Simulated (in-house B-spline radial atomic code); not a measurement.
# Mt⁹¹⁺: RPA and G0W0 on different mean-field starts

Aim: see how far the highest quasi-particle level and the RPA correlation energy of Mt⁹¹⁺ depend on the orbitals that they are built on.

Method: RPA, second order, AC-SOSEX and G0W0 (contour deformation) on a scalar-relativistic mean field, all electrons; no spin-orbit coupling, Breit or QED terms, no two-electron picture change. Code: an in-house B-spline radial atomic code, version 1.

## (1) The system

- element: meitnerium (Z = 109)
- charge: +91
- electrons: 18
- configuration: [Ne] 3s2 3p6
- Hamiltonian: scalar-relativistic (spin-free one-electron X2C), finite nucleus
- starts: Hartree-Fock, PBE, r2SCAN0

Outer shells as boxes (Hund's rule):

Mt91+
```
[Ne] core
3s [↑↓]
3p [↑↓][↑↓][↑↓]
```

## (2) Hartree-Fock start

The run's settings:

```ini
Z = 109
electrons = 18.0
configuration = [Ne] 3s2 3p6
hamiltonian = x2c
method = hf
lmax = 9
rms_radius = 6.019619753085271
spin_polarised = False
box_radius = 1.35
intervals = 58
```

Started as:

```console
> python run_gw.py task.json out
```

The settings of every run stand in task.json; they run in order.

Results of the run (chosen fields of its result record, rounded):

```text
{
  "status": "converged",
  "energies [hartree]": {
    "mean_field": -32136.1324,
    "exx_total": -32136.1324,
    "exchange": -328.8077147,
    "rpa": -2.0014576,
    "rpa_summed": -1.9898709,
    "direct_second_order": -2.0631966,
    "second_order_exchange": 0.70768267,
    "sosex": 0.69403421
  },
  "rpa_by_multipole [hartree]": [-0.472567, -0.93211, -0.275791, -0.189798, -0.0612879, -0.0280023, -0.0147307, -0.00852852, -0.00527302, -0.00146769, -0.000314836],
  "polarisability [bohr^3: independent particles, RPA]": [0.00051716, 0.000438485],
  "gap [hartree]": 58.61962,
  "levels [hartree]": [
    {"name": "3p", "occ": 1, "e": -559.4971, "sx": -13.94881, "vxc": -13.94881, "sc": -0.07731749, "z": 0.9981743, "qp": -559.5757, "tail": -0.001338193},
    {"name": "3s", "occ": 1, "e": -643.3041, "sx": -17.78693, "vxc": -17.78693, "sc": -1.139088, "z": 0.9482102, "qp": -644.4444, "tail": -0.001198357},
    {"name": "2p", "occ": 1, "e": -1354.999, "sx": -34.14586, "vxc": -34.14586, "sc": 0.3993041, "z": 0.997255, "qp": -1354.601, "tail": -0.001489682},
    {"name": "2s", "occ": 1, "e": -1649.178, "sx": -43.40222, "vxc": -43.40222, "sc": 0.6273506, "z": 0.9943496, "qp": -1648.552, "tail": -0.00129908},
    {"name": "3d", "occ": 0, "e": -500.8775, "sx": -5.279449, "vxc": -5.279449, "sc": -0.1202605, "z": 0.9988287, "qp": -500.9994, "tail": -0.001673189}
  ]
}
```

Wall time 1.6 s (1 thread, shared host).

In the record, exx_total is the Hartree-Fock functional on the start's orbitals, rpa_summed the RPA energy up to lmax and rpa the same with the tail beyond it, gap the smallest same-spin excitation energy of the start. For a level, e is the start's value, sx and sc the exchange and correlation self-energies, vxc the start's own term, z the quasi-particle weight, and qp = e + sx − vxc + sc + tail. Deeper levels of weight under 0.85 meet poles of the self-energy and are not shown.

G0W0 moves 3p down by 2.14 eV, to -15226.831 eV.

The largest part of the RPA energy comes from multipole 1 (47 % of the sum).

## (3) PBE start

Settings: those of step 2 with these lines changed.

```diff
@@ -4,3 +4,3 @@
 hamiltonian = x2c
-method = hf
+method = pbe,pbe
 lmax = 9
```

Result record:

```text
{
  "status": "converged",
  "energies [hartree]": {
    "mean_field": -32146.05845,
    "exx_total": -32136.07981,
    "exchange": -328.8433025,
    "rpa": -2.0767156,
    "rpa_summed": -2.0651033,
    "direct_second_order": -2.1509088,
    "second_order_exchange": 0.73431395,
    "sosex": 0.71803099
  },
  "rpa_by_multipole [hartree]": [-0.480288, -0.987124, -0.280877, -0.196421, -0.0618176, -0.0281591, -0.0147898, -0.00855448, -0.00528576, -0.00147081, -0.000315453],
  "polarisability [bohr^3: independent particles, RPA]": [0.000585419, 0.000485034],
  "gap [hartree]": 50.76482,
  "levels [hartree]": [
    {"name": "3p", "occ": 1, "e": -555.77, "sx": -13.97592, "vxc": -10.25444, "sc": -0.08107031, "z": 0.9978493, "qp": -559.5738, "tail": -0.001342006},
    {"name": "3s", "occ": 1, "e": -637.4604, "sx": -17.82823, "vxc": -11.99451, "sc": -0.7267912, "z": 0.9774242, "qp": -644.0222, "tail": -0.001227668},
    {"name": "2p", "occ": 1, "e": -1343.543, "sx": -34.11644, "vxc": -22.67818, "sc": 0.4378071, "z": 0.9973173, "qp": -1354.545, "tail": -0.001492857},
    {"name": "2s", "occ": 1, "e": -1633.777, "sx": -43.3895, "vxc": -28.0188, "sc": 0.7404801, "z": 0.99323, "qp": -1648.409, "tail": -0.001288337},
    {"name": "3d", "occ": 0, "e": -505.0051, "sx": -5.302313, "vxc": -9.447178, "sc": -0.1208365, "z": 0.9986537, "qp": -500.9828, "tail": -0.001681404}
  ]
}
```

Wall time 1.7 s (1 thread, shared host).

Highest level 3p: -15123.271 eV in the start, -15226.780 eV after G0W0, weight 1.00.

## (4) r2SCAN0 start

Settings: those of step 3 with these lines changed.

```diff
@@ -4,3 +4,3 @@
 hamiltonian = x2c
-method = pbe,pbe
+method = r2scan0
 lmax = 9
```

Result record:

```text
{
  "status": "converged",
  "energies [hartree]": {
    "mean_field": -32141.78243,
    "exx_total": -32136.11824,
    "exchange": -328.8329393,
    "rpa": -2.0495735,
    "rpa_summed": -2.0379999,
    "direct_second_order": -2.1193217,
    "second_order_exchange": 0.72461088,
    "sosex": 0.70927071
  },
  "rpa_by_multipole [hartree]": [-0.477036, -0.968202, -0.278884, -0.193979, -0.061537, -0.0280507, -0.0147375, -0.00852549, -0.00526816, -0.001466, -0.00031439],
  "polarisability [bohr^3: independent particles, RPA]": [0.00056192, 0.000469198],
  "gap [hartree]": 53.21814,
  "levels [hartree]": [
    {"name": "3p", "occ": 1, "e": -556.9993, "sx": -13.96619, "vxc": -11.47025, "sc": -0.08011761, "z": 0.9979624, "qp": -559.5767, "tail": -0.00133636},
    {"name": "3s", "occ": 1, "e": -639.4964, "sx": -17.80855, "vxc": -14.00526, "sc": -0.824885, "z": 0.9715246, "qp": -644.1258, "tail": -0.00121502},
    {"name": "2p", "occ": 1, "e": -1347.501, "sx": -34.13057, "vxc": -26.64032, "sc": 0.4228937, "z": 0.9973983, "qp": -1354.57, "tail": -0.00148915},
    {"name": "2s", "occ": 1, "e": -1639.205, "sx": -43.4044, "vxc": -33.44361, "sc": 0.6925196, "z": 0.994342, "qp": -1648.474, "tail": -0.001296608},
    {"name": "3d", "occ": 0, "e": -503.7812, "sx": -5.294024, "vxc": -8.203886, "sc": -0.1201365, "z": 0.9987166, "qp": -500.9931, "tail": -0.001673546}
  ]
}
```

Wall time 1.5 s (1 thread, shared host).

Highest level 3p: -15156.724 eV in the start, -15226.858 eV after G0W0, weight 1.00.

## (5) The members side by side

```tsv
start	level	mean field (eV)	G0W0 (eV)	weight	RPA (hartree)	RPA+SOSEX (hartree)	α, direct RPA (bohr³)	time	miss (eV)
Hartree-Fock	3p	-15224.691	-15226.831	0.998	-2.00146	-1.30742	0.0004385	1.6 s	+727
PBE	3p	-15123.271	-15226.780	0.998	-2.07672	-1.35868	0.0004850	1.7 s	+727
r2SCAN0	3p	-15156.724	-15226.858	0.998	-2.04957	-1.34030	0.0004692	1.5 s	+727
```

The miss is the G0W0 removal energy (the level with its sign changed) less the tabulated theoretical ionisation energy, 14500 ± 300 eV. Times are single runs on a shared host.

## (6) What came out

```
                                          quantity                                                               value
   highest level, mean field (range over the runs)                                         -15224.691 to -15123.271 eV
         highest level, G0W0 (range over the runs)                                         -15226.858 to -15226.780 eV
                            RPA correlation energy                                            -2.077 to -2.001 hartree
                                         RPA+SOSEX                                          -1.3587 to -1.3074 hartree
tabulated theoretical ionisation energy (3p shell)  14500 ± 300 eV (NIST Atomic Spectra Database, ionization energies)
               G0W0 removal energy less that value                                                             +727 eV
```

The starts spread the highest level over 101 eV; after G0W0 0.078 eV remain, 0.077 % of that. Without exact exchange the level is bound too weakly, and G0W0 lowers it by 104 eV. RPA gives the most correlation on PBE and the least on Hartree-Fock (3.6 % apart). All runs miss the tabulated theoretical ionisation energy, 14500 ± 300 eV, by about +727 eV (+5.0 %), far more than they differ among themselves. Without spin-orbit coupling the level is the average over j, while the tabulated threshold takes the electron from j = 3/2, which is bound less; that pushes the computed values up by a part of the shell's splitting. Read as a removal energy, the bare PBE level is off by +623 eV (+4.3 %). Spin-orbit coupling, which splits the 3p shell strongly in so heavy an element, is left out.
